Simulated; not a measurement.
**B: candidate structures**

2 trial structures of B are relaxed, then compared.

Computed with an electronic-structure code (DFT PBEsol, scalar-relativistic, plane waves, PAW, unless a step's input says otherwise).

### 1 The starting structure

It takes space group I4/mmm (No. 139, tetragonal). The conventional cell has a = 2.122 Å, b = 2.122 Å, c = 3.228 Å, α = 90.00°, β = 90.00°, γ = 90.00°. B (site symmetry 4/mmm) is surrounded by 12 B at 2.12 to 2.20 Å.

As a file:

```xyz
1
Lattice="-1.0608 1.0608 1.6139 1.0608 -1.0608 1.6139 1.0608 1.0608 -1.6139" Properties=species:S:1:pos:R:3 pbc="T T T"
B     0.0000    0.0000    0.0000
```

This is candidate A: indium (bct) type (I4/mmm, No. 139).

### 2 Probe: one point at the start (candidate A)

input.yaml

```yaml
crystal:
  lattice:
    - [-1.0608405422, 1.0608405422, 1.6139141281]
    - [1.0608405422, -1.0608405422, 1.6139141281]
    - [1.0608405422, 1.0608405422, -1.6139141281]
  atoms:
    - { symbol: B, position: [0.0, 0.0, 0.0] }
basis:
  ecutwfc: 420
kpoints:
  mp_grid: { grid: [12, 12, 12] }
hamiltonian:
  xc: pbesol
scf:
  occupations: { method: gaussian, width: 0.1 }
  lower_state_search: "off"
output:
  forces: true
  stress: true
  eigenvalues: true
```

Log (excerpt; [...] marks lines left out):

```text
Warning: RAYON_NUM_THREADS=1 ignored (pool sized by the plan → 1); use --threads N
[...]
Pseudopotentials: kind: paw
Pseudopotential: B, paw, valence charge 3, recommended cutoff 420 eV (normal), B.paw
Functional definition: PBEsol
[...]
Crystal: 1 atoms, lattice volume = 7.265 Å³
Basis set: ecut = 420 eV, 145 PW (Γ), exchange–correlation on 30×30×30 points (8 copies of the dense FFT grid, shifted against one another)
Bands: 6, of which v1, the nominal top of the filled ones, is band 2 counted from 1 (1 counted from 0)
Symmetry: 16 space group operations
Space group: I4/mmm (ITA 139), of the structure as read, at distance tolerance 1.9e-5 Å
k-points: 163 of 1728
[...]
SCF iter   6: F=-151.165113 eV  HF=-151.165113 eV  |F-HF|=3.45e-11  |Δ(HF+E_count)|=  1.09e-10  Δρ=1.49e-6  dr2=1.11e-10  ethr=3.07e-11  ⟨swp⟩=2.3  Hψ=3220  notcnv=0
[...]
SCF converged after 6 iterations
Free energy (F): -151.165113 eV
[...]
E sigma→0 (E₀):  -151.164345 eV
Entropy (-TS):   -0.001536 eV (-1.536 meV/atom)
Fermi energy:    11.250688 eV
[...]
--- Forces (eV/Å), atoms counted from 1 ---
  atom   1  B      0.00000000     0.00000000     0.00000000
[...]
--- Stress (GPa, compression-positive) ---
      -34.735291      -0.000000       0.000000
       -0.000000     -34.735291       0.000000
        0.000000      -0.000000     -46.868542
  P = ⅓ Tr σ = -38.7797 GPa (-387.797 kbar)
--- Band table (eV; the first three rows and the last of 163) ---
  k-point 0: bands = ["-5.5396", "24.3534", "24.5194", "24.5194", "39.6238", "40.5453"]
[...]
```

It took 0.47 s on 1 thread of an x86-64 CPU, shared host; peak memory 0.41 GiB.

Read-out: pressure -38.8 GPa, largest force 0.00 eV/Å, gap on this mesh none (metal). Stress or forces are large, so a loose relaxation on a coarse mesh comes first.

### 3 Rough relaxation on the coarse mesh (candidate A)

Changes to input.yaml since step 2:

```diff
@@ -10,3 +10,3 @@
 kpoints:
-  mp_grid: { grid: [12, 12, 12] }
+  mp_grid: { grid: [10, 10, 10] }
 hamiltonian:
@@ -20 +20,6 @@
   eigenvalues: true
+relax:
+  adjacent_minimum: "off"
+  f_tol: 0.04
+  max_steps: 70
+  cell: { stress_tol: 0.4 }
```

Log:

```text
Warning: RAYON_NUM_THREADS=1 ignored (pool sized by the plan → 1); use --threads N
Engine: dft, x86_64-unknown-linux-gnu
[... 3 set-up lines as earlier in the session ...]
  exchange = pbesol_x
  correlation = pbesol_c
Crystal: 1 atoms, lattice volume = 7.265 Å³
Basis set: ecut = 420 eV, 145 PW (Γ), exchange–correlation on 30×30×30 points (8 copies of the dense FFT grid, shifted against one another)
Bands: 6, of which v1, the nominal top of the filled ones, is band 2 counted from 1 (1 counted from 0)
[... 2 set-up lines as earlier in the session ...]
k-points: 102 of 1000
Non-local potential: B, projectors of the file, l = 0: 2, l = 1: 2, l = 2: 1
PAW form: soft (Blöchl's): semilocal exchange-correlation on the pseudo side does not see the compensation charge
PAW frozen core: B, regenerated for the run's functional, and the local potential with it (the file was generated under x = pbe(κ = 0.804, μ = 0.2195149727645171), c = pbe(β = 0.06672455060314922))
PAW one-centre angular grid: B, 110 points (default); XC on 64 Gauss nodes
Initial density: superposition of atomic densities (neutral atoms: chi_scale 0, normalization atom), corrected by the library's trained network
Initial wavefunctions: pseudopotential atomic-orbital guess
Functional: x = pbesol(κ = 0.804, μ = 0.12345679012345678), c = pbesol(β = 0.046)
SCF iter   1: F=—  HF=-151.163142 eV  |F-HF|=—  |Δ(HF+E_count)|=         —  Δρ=2.52e-3  dr2=2.07e-4  ethr=1.77e-3  ⟨swp⟩=4.5  Hψ=4533  notcnv=0
preconditioner: auto → none  [metal: Δε(μ)=0.140 eV  Ē_g=20.969 eV  σ=0.100 eV  W_gap=0.49  n_scr=0 (ndim 8)  ℏωp=23.9 eV  f_vac=0.000  D(μ)=0.28/eV (n_scr^D=0)]
SCF iter   2: F=—  HF=-151.163080 eV  |F-HF|=—  |Δ(HF+E_count)|=   6.20e-5  Δρ=1.21e-3  dr2=4.61e-5  ethr=6.88e-6  ⟨swp⟩=1.0  Hψ=1432  notcnv=0
SCF iter   3: F=—  HF=-151.163080 eV  |F-HF|=—  |Δ(HF+E_count)|=   4.19e-8  Δρ=8.31e-5  dr2=3.06e-7  ethr=1.54e-6  ⟨swp⟩=1.2  Hψ=583  notcnv=0
iter 4 did not close the SCF: its close was put off for the readings that it lacked (scf_convergence_deferred on its scf_iter line)
SCF iter   4: F=-151.163080 eV  HF=-151.163080 eV  |F-HF|=9.81e-9  |Δ(HF+E_count)|=   9.63e-8  Δρ=3.95e-5  dr2=5.76e-8  ethr=1.02e-8  ⟨swp⟩=1.3  Hψ=597  notcnv=0
iter 5 did not close the SCF: its close was put off for the readings that it lacked (scf_convergence_deferred on its scf_iter line)
SCF iter   5: F=-151.163080 eV  HF=-151.163080 eV  |F-HF|=6.77e-11  |Δ(HF+E_count)|=   7.97e-9  Δρ=3.35e-6  dr2=5.10e-10  ethr=1.92e-9  ⟨swp⟩=1.0  Hψ=562  notcnv=0
SCF iter   6: F=-151.163080 eV  HF=-151.163080 eV  |F-HF|=2.26e-11  |Δ(HF+E_count)|=  4.97e-11  Δρ=1.25e-6  dr2=7.74e-11  ethr=1.70e-11  ⟨swp⟩=2.3  Hψ=2043  notcnv=0
SCF 1 converged in 6 iterations: F = -151.163080 eV  dr2 = 7.74e-11
relax step   1: F+E_penalty+E_count = -151.16308015 eV  Δ(F+E_penalty+E_count) = +0.000e0 eV  max|allowed force component| = 0.000e0 eV/Å  Δτ_max = 0.0000 Å  P = -39.726 GPa  Ω = 7.265 Å³  (6 SCF iters, dr2 threshold 1.00e-7 eV, accepted)
Crystal: 1 atoms, lattice volume = 6.385 Å³
Basis set: ecut = 420 eV, 129 PW (Γ), exchange–correlation on 30×30×30 points (8 copies of the dense FFT grid, shifted against one another)
Initial density: handed on by an earlier stage of this run
Initial wavefunctions: those handed on with the density
iter 1 solved again at ethr=4.58e-5 eV; its pass at ethr=3.10e-3 eV (dr2=1.37e-3 eV) is discarded
SCF iter   1: F=—  HF=-151.336810 eV  |F-HF|=—  |Δ(HF+E_count)|=         —  Δρ=6.64e-3  dr2=1.40e-3  ethr=4.58e-5  ⟨swp⟩=1.0  Hψ=5867  notcnv=0
preconditioner: auto → none  [insulator: Δε(μ)=0.194 eV  Ē_g=22.970 eV  σ=0.100 eV  W_gap=0.83  n_scr=0 (ndim 8)  ℏωp=25.5 eV  f_vac=0.000  D(μ)=0.11/eV (n_scr^D=0)  ε∞_Penn≈2.2]
SCF iter   2: F=—  HF=-151.336474 eV  |F-HF|=—  |Δ(HF+E_count)|=   3.36e-4  Δρ=3.11e-3  dr2=2.97e-4  ethr=4.58e-5  ⟨swp⟩=1.0  Hψ=612  notcnv=0
SCF iter   3: F=—  HF=-151.336392 eV  |F-HF|=—  |Δ(HF+E_count)|=   8.18e-5  Δρ=7.66e-5  dr2=1.46e-7  ethr=9.91e-6  ⟨swp⟩=1.0  Hψ=612  notcnv=0
SCF iter   4: F=—  HF=-151.336393 eV  |F-HF|=—  |Δ(HF+E_count)|=   5.45e-7  Δρ=5.77e-6  dr2=4.49e-10  ethr=3.33e-9  ⟨swp⟩=5.0  Hψ=3099  notcnv=0
SCF iter   5: F=-151.336393 eV  HF=-151.336393 eV  |F-HF|=1.36e-12  |Δ(HF+E_count)|=  1.88e-10  Δρ=4.26e-7  dr2=2.43e-12  ethr=1.50e-11  ⟨swp⟩=1.0  Hψ=1530  notcnv=0
SCF 2 converged in 5 iterations: F = -151.336393 eV  dr2 = 2.43e-12
relax step   2: F+E_penalty+E_count = -151.33639283 eV  Δ(F+E_penalty+E_count) = -1.733e-1 eV  max|allowed force component| = 0.000e0 eV/Å  Δτ_max = 0.0000 Å  P = -19.677 GPa  Ω = 6.385 Å³  energy of the carried Pulay correction = +1.735e-3 eV  (5 SCF iters, dr2 threshold 1.00e-7 eV, accepted)
Crystal: 1 atoms, lattice volume = 5.763 Å³
Basis set: ecut = 420 eV, 113 PW (Γ), exchange–correlation on 30×30×30 points (8 copies of the dense FFT grid, shifted against one another)
iter 1 solved again at ethr=3.76e-5 eV; its pass at ethr=3.10e-3 eV (dr2=1.13e-3 eV) is discarded
SCF iter   1: F=—  HF=-151.373287 eV  |F-HF|=—  |Δ(HF+E_count)|=         —  Δρ=6.50e-3  dr2=1.15e-3  ethr=3.76e-5  ⟨swp⟩=1.0  Hψ=5833  notcnv=0
preconditioner: auto → none  [metal: Δε(μ)=0.101 eV  Ē_g=24.684 eV  σ=0.100 eV  W_gap=0.49  n_scr=0 (ndim 8)  ℏωp=26.8 eV  f_vac=0.000  D(μ)=0.23/eV (n_scr^D=0)]
SCF iter   2: F=—  HF=-151.373046 eV  |F-HF|=—  |Δ(HF+E_count)|=   2.40e-4  Δρ=3.08e-3  dr2=2.51e-4  ethr=3.76e-5  ⟨swp⟩=1.0  Hψ=612  notcnv=0
SCF iter   3: F=—  HF=-151.372984 eV  |F-HF|=—  |Δ(HF+E_count)|=   6.24e-5  Δρ=5.89e-5  dr2=7.02e-8  ethr=8.38e-6  ⟨swp⟩=1.0  Hψ=612  notcnv=0
SCF iter   4: F=—  HF=-151.372984 eV  |F-HF|=—  |Δ(HF+E_count)|=   5.16e-8  Δρ=6.39e-6  dr2=5.11e-10  ethr=2.34e-9  ⟨swp⟩=2.2  Hψ=2011  notcnv=0
SCF iter   5: F=-151.372984 eV  HF=-151.372984 eV  |F-HF|=4.83e-13  |Δ(HF+E_count)|=  1.84e-10  Δρ=3.84e-7  dr2=2.07e-12  ethr=1.70e-11  ⟨swp⟩=1.0  Hψ=1530  notcnv=0
SCF 3 converged in 5 iterations: F = -151.372984 eV  dr2 = 2.07e-12
relax step   3: F+E_penalty+E_count = -151.37298360 eV  Δ(F+E_penalty+E_count) = -3.659e-2 eV  max|allowed force component| = 0.000e0 eV/Å  Δτ_max = 0.0000 Å  P = +4.352 GPa  Ω = 5.763 Å³  energy of the carried Pulay correction = +3.121e-3 eV  (5 SCF iters, dr2 threshold 1.00e-7 eV, accepted)
Crystal: 1 atoms, lattice volume = 5.866 Å³
iter 1 solved again at ethr=1.16e-6 eV; its pass at ethr=3.10e-3 eV (dr2=3.49e-5 eV) is discarded
SCF iter   1: F=—  HF=-151.373935 eV  |F-HF|=—  |Δ(HF+E_count)|=         —  Δρ=1.13e-3  dr2=3.51e-5  ethr=1.16e-6  ⟨swp⟩=1.5  Hψ=5481  notcnv=0
preconditioner: auto → none  [insulator: Δε(μ)=0.107 eV  Ē_g=24.384 eV  σ=0.100 eV  W_gap=0.52  n_scr=0 (ndim 8)  ℏωp=26.6 eV  f_vac=0.000  D(μ)=0.24/eV (n_scr^D=0)  ε∞_Penn≈2.2]
SCF iter   2: F=—  HF=-151.373929 eV  |F-HF|=—  |Δ(HF+E_count)|=   6.16e-6  Δρ=5.37e-4  dr2=7.76e-6  ethr=1.16e-6  ⟨swp⟩=1.0  Hψ=612  notcnv=0
SCF iter   3: F=-151.373927 eV  HF=-151.373927 eV  |F-HF|=5.74e-10  |Δ(HF+E_count)|=   1.74e-6  Δρ=1.10e-5  dr2=2.40e-9  ethr=3.33e-9  ⟨swp⟩=3.0  Hψ=1880  notcnv=0
SCF 4 converged in 3 iterations: F = -151.373927 eV  dr2 = 2.40e-9
relax step   4: F+E_penalty+E_count = -151.37392724 eV  Δ(F+E_penalty+E_count) = -9.436e-4 eV  max|allowed force component| = 0.000e0 eV/Å  Δτ_max = 0.0000 Å  P = -0.579 GPa  Ω = 5.866 Å³  energy of the carried Pulay correction = +2.884e-3 eV  (3 SCF iters, dr2 threshold 1.00e-7 eV, accepted)
Crystal: 1 atoms, lattice volume = 5.853 Å³
iter 1 solved again at ethr=2.70e-8 eV; its pass at ethr=3.10e-3 eV (dr2=8.09e-7 eV) is discarded
SCF iter   1: F=—  HF=-151.373986 eV  |F-HF|=—  |Δ(HF+E_count)|=         —  Δρ=1.70e-4  dr2=8.31e-7  ethr=2.70e-8  ⟨swp⟩=2.1  Hψ=5408  notcnv=0
preconditioner: auto → none  [metal: Δε(μ)=0.101 eV  Ē_g=24.420 eV  σ=0.100 eV  W_gap=0.49  n_scr=0 (ndim 8)  ℏωp=26.6 eV  f_vac=0.000  D(μ)=0.24/eV (n_scr^D=0)]
SCF iter   2: F=—  HF=-151.373986 eV  |F-HF|=—  |Δ(HF+E_count)|=   2.33e-7  Δρ=8.00e-5  dr2=1.81e-7  ethr=2.70e-8  ⟨swp⟩=1.0  Hψ=612  notcnv=0
SCF iter   3: F=-151.373986 eV  HF=-151.373986 eV  |F-HF|=1.42e-13  |Δ(HF+E_count)|=   4.49e-8  Δρ=1.33e-6  dr2=2.91e-11  ethr=3.33e-9  ⟨swp⟩=3.1  Hψ=1229  notcnv=0
SCF 5 converged in 3 iterations: F = -151.373986 eV  dr2 = 2.91e-11
relax step   5: F+E_penalty+E_count = -151.37398583 eV  Δ(F+E_penalty+E_count) = -5.859e-5 eV  max|allowed force component| = 0.000e0 eV/Å  Δτ_max = 0.0000 Å  P = -0.006 GPa  Ω = 5.853 Å³  energy of the carried Pulay correction = +2.913e-3 eV  (3 SCF iters, dr2 threshold 1.00e-7 eV, accepted)
Initial wavefunctions: pseudopotential atomic-orbital guess (no wavefunctions were taken with the density)
iter 1 solved again at ethr=4.49e-8 eV; its pass at ethr=3.10e-3 eV (dr2=1.35e-6 eV) is discarded
SCF iter   1: F=—  HF=-151.373086 eV  |F-HF|=—  |Δ(HF+E_count)|=         —  Δρ=3.56e-4  dr2=6.95e-7  ethr=4.49e-8  ⟨swp⟩=2.0  Hψ=6168  notcnv=0
preconditioner: auto → none  [metal: Δε(μ)=0.101 eV  Ē_g=24.421 eV  σ=0.100 eV  W_gap=0.49  n_scr=0 (ndim 8)  ℏωp=26.6 eV  f_vac=0.000  D(μ)=0.24/eV (n_scr^D=0)]
SCF iter   2: F=—  HF=-151.373087 eV  |F-HF|=—  |Δ(HF+E_count)|=   1.61e-6  Δρ=1.80e-4  dr2=1.76e-7  ethr=2.32e-8  ⟨swp⟩=1.0  Hψ=612  notcnv=0
SCF iter   3: F=-151.373088 eV  HF=-151.373088 eV  |F-HF|=2.42e-12  |Δ(HF+E_count)|=   3.89e-7  Δρ=1.07e-6  dr2=1.95e-11  ethr=2.13e-11  ⟨swp⟩=3.6  Hψ=1900  notcnv=0
SCF 6 converged in 3 iterations: F = -151.373088 eV  dr2 = 1.95e-11
relax step   6: F+E_penalty+E_count = -151.37308771 eV  Δ(F+E_penalty+E_count) = +8.981e-4 eV  max|allowed force component| = 0.000e0 eV/Å  Δτ_max = 0.0000 Å  P = -0.388 GPa  Ω = 5.853 Å³  stress off target by 4.56e-1 GPa  SCF on the basis re-selected at this cell (its energy is not comparable with the rows above)  (3 SCF iters)
basis re-selected at this cell: Δ(F+E_penalty+E_count) = +8.981e-4 eV, ΔP = -0.382 GPa vs the last step (what re-selecting the basis moved, of the pressure what is left beyond the Pulay correction that the steps carried, after the strain that the cell walked since its last selection, with what the two solves' SCF thresholds leave and, on support functions, any second-order correction that the steps lacked; it is no measure of the basis error at this ecutwfc). This SCF's stress stands 4.56e-1 GPa from its target on what of the cell is left free (relax.cell.stress_tol is 4.00e-1 GPa) and its largest allowed force component is 0.00e0 eV/Å (relax.f_tol is 4.00e-2 eV/Å): not within both, so this SCF does not close the relaxation
Crystal: 1 atoms, lattice volume = 5.845 Å³
iter 1 solved again at ethr=8.55e-9 eV; its pass at ethr=3.10e-3 eV (dr2=2.57e-7 eV) is discarded
SCF iter   1: F=—  HF=-151.373111 eV  |F-HF|=—  |Δ(HF+E_count)|=         —  Δρ=9.65e-5  dr2=2.60e-7  ethr=8.55e-9  ⟨swp⟩=1.6  Hψ=5256  notcnv=0
preconditioner: auto → none  [metal: Δε(μ)=0.100 eV  Ē_g=24.446 eV  σ=0.100 eV  W_gap=0.49  n_scr=0 (ndim 8)  ℏωp=26.6 eV  f_vac=0.000  D(μ)=0.23/eV (n_scr^D=0)]
SCF iter   2: F=-151.373111 eV  HF=-151.373111 eV  |F-HF|=1.44e-8  |Δ(HF+E_count)|=   3.55e-7  Δρ=4.59e-5  dr2=5.74e-8  ethr=3.33e-9  ⟨swp⟩=2.0  Hψ=1681  notcnv=0
SCF 7 converged in 2 iterations: F = -151.373111 eV  dr2 = 5.74e-8
relax step   7: F+E_penalty+E_count = -151.37311129 eV  Δ(F+E_penalty+E_count) = -2.358e-5 eV  max|allowed force component| = 0.000e0 eV/Å  Δτ_max = 0.0000 Å  P = +0.004 GPa  Ω = 5.845 Å³  energy of the carried Pulay correction = +1.306e-5 eV  (2 SCF iters, dr2 threshold 1.00e-7 eV, accepted)
iter 1 solved again at ethr=3.77e-8 eV; its pass at ethr=3.10e-3 eV (dr2=1.13e-6 eV) is discarded
SCF iter   1: F=—  HF=-151.373092 eV  |F-HF|=—  |Δ(HF+E_count)|=         —  Δρ=4.77e-5  dr2=5.82e-8  ethr=3.77e-8  ⟨swp⟩=2.0  Hψ=6169  notcnv=0
SCF iter   2: F=—  HF=-151.373092 eV  |F-HF|=—  |Δ(HF+E_count)|=   3.60e-7  Δρ=2.30e-5  dr2=1.31e-8  ethr=1.94e-9  ⟨swp⟩=1.0  Hψ=612  notcnv=0
SCF iter   3: F=-151.373092 eV  HF=-151.373092 eV  |F-HF|=3.41e-13  |Δ(HF+E_count)|=   2.47e-9  Δρ=3.61e-7  dr2=2.41e-12  ethr=2.13e-11  ⟨swp⟩=3.0  Hψ=1823  notcnv=0
SCF 8 converged in 3 iterations: F = -151.373092 eV  dr2 = 2.41e-12
relax step   8: F+E_penalty+E_count = -151.37309241 eV  Δ(F+E_penalty+E_count) = +1.888e-5 eV  max|allowed force component| = 0.000e0 eV/Å  Δτ_max = 0.0000 Å  P = +0.002 GPa  Ω = 5.845 Å³  stress off target by 8.21e-3 GPa  SCF on the basis re-selected at this cell (its energy is not comparable with the rows above)  (3 SCF iters)
basis re-selected at this cell: Δ(F+E_penalty+E_count) = +1.888e-5 eV, ΔP = -0.001 GPa vs the last step (what re-selecting the basis moved, of the pressure what is left beyond the Pulay correction that the steps carried, after the strain that the cell walked since its last selection, with what the two solves' SCF thresholds leave and, on support functions, any second-order correction that the steps lacked; it is no measure of the basis error at this ecutwfc). This SCF's stress stands 8.21e-3 GPa from its target on what of the cell is left free (relax.cell.stress_tol is 4.00e-1 GPa) and its largest allowed force component is 0.00e0 eV/Å (relax.f_tol is 4.00e-2 eV/Å): within both
SCF converged after 3 iterations
Free energy (F): -151.373092 eV
Harris-Foulkes:  -151.373092 eV  (|F-HF|=3.41e-13)
Internal energy: -151.371919 eV  (E = F + TS)
E sigma→0 (E₀):  -151.372506 eV
Entropy (-TS):   -0.001173 eV (-1.173 meV/atom)
Fermi energy:    14.365043 eV
--- Per-component energies (eV) ---
  E_band       = 19.214371
  E_kinetic    = 48.989226
  E_local      = -0.284381  (includes V_loc(G=0)·N_el)
  E_nonlocal   = 11.308802
  E_hartree    = 0.240366
  E_xc         = -32.503599
  E_vxc        = -38.804497  (∫ρ·V_xc dr)
  E_paw        = -75.246790  (= ΣΔE_a)
  E_vpaw       = -2.475508  (= ΣTr[D̂ρ^β])
  E_aug_tail   = -0.000002  (compensation charges beyond the density's cutoff)
  E_ewald      = -103.890252
  E_core_change = 0.014711  (= ΣΔE_core)
  E_smearing   = -0.001173  (= −TS)
  E_closure    = -0.000000  (closes the sum)
  Σ components = -151.373092   (vs F -151.373092, Δ=0.00e0)
--- Forces (eV/Å), atoms counted from 1 ---
  atom   1  B     -0.00000000     0.00000000     0.00000000
  max |Σ_I F_I| component: 9.63e-35 eV/Å
--- Stress (GPa, compression-positive) ---
       -0.000887       0.000000       0.000000
        0.000000      -0.000887       0.000000
        0.000000       0.000000       0.008211
  P = ⅓ Tr σ = 0.0021 GPa (0.021 kbar)
--- Band table (eV; the first three rows and the last of 102) ---
  k-point 0: bands = ["-4.7119", "30.5610", "30.7046", "30.7046", "46.5758", "47.5491"]
  k-point 1: bands = ["-4.1001", "28.7339", "28.9803", "30.4829", "42.1820", "49.1796"]
  k-point 2: bands = ["-2.2670", "25.2011", "25.8923", "29.5208", "36.9061", "42.0733"]
  k-point 101: bands = ["6.2814", "12.4761", "22.0051", "22.0051", "31.9812", "36.8318"]
--- Relaxed structure (6 steps of the walk, 6 accepted, 2 SCFs on fresh bases) ---
  F+E_penalty+E_count = -151.37309241 eV   max|allowed force component| = 0.000e0 eV/Å   (the final SCF, on the basis selected at the relaxed cell)
  cell:  # Å, volume = 5.8445 Å³
    - [-0.9879321520514945, 0.9879321520514945, 1.4970414828564844]
    - [0.9879321520514945, -0.9879321520514945, 1.4970414828564844]
    - [0.9879321520514945, 0.9879321520514945, -1.4970414828564844]
  atoms:
    - { symbol: B, position: [0.0, 0.0, 0.0] }
```

Wall time 2.8 s (1 thread of an x86-64 CPU, shared host); peak memory 0.4 GiB.

Step by step:

```
step  energy from step 1 (eV/cell)  largest force component (eV/Å)  pressure (GPa)  volume (Å³)
   1                        0.0000                          0.0000          -39.73         7.27
   2                       -0.1733                          0.0000          -19.68         6.38
   3                       -0.2099                          0.0000            4.35         5.76
   4                       -0.2108                          0.0000           -0.58         5.87
   5                       -0.2109                          0.0000           -0.01         5.85
   6                       -0.2100                          0.0000           -0.39         5.85
   7                       -0.2100                          0.0000            0.00         5.84
   8                       -0.2100                          0.0000            0.00         5.84
```

Step 1 is the start. Steps 6, 8 each repeat the geometry before them on a plane-wave basis chosen anew, so the energy can jump there without any move.

Lengths and angles in the start's conventional setting:

|  | before | after | change |
| --- | --- | --- | --- |
| a (Å) | 2.122 | 1.976 | -6.9 % |
| b (Å) | 2.122 | 1.976 | -6.9 % |
| c (Å) | 3.228 | 2.994 | -7.2 % |
| volume (Å³/atom) | 7.27 | 5.84 | -19.6 % |
| shortest distance (Å) | 2.122 | 1.976 | -6.9 % |
| space group (0.01 Å) | I4/mmm | I4/mmm | same |

Forces and stress were held to the start's 16 operations: a distortion of lower symmetry was not tested.

[end of part 1 of 4]
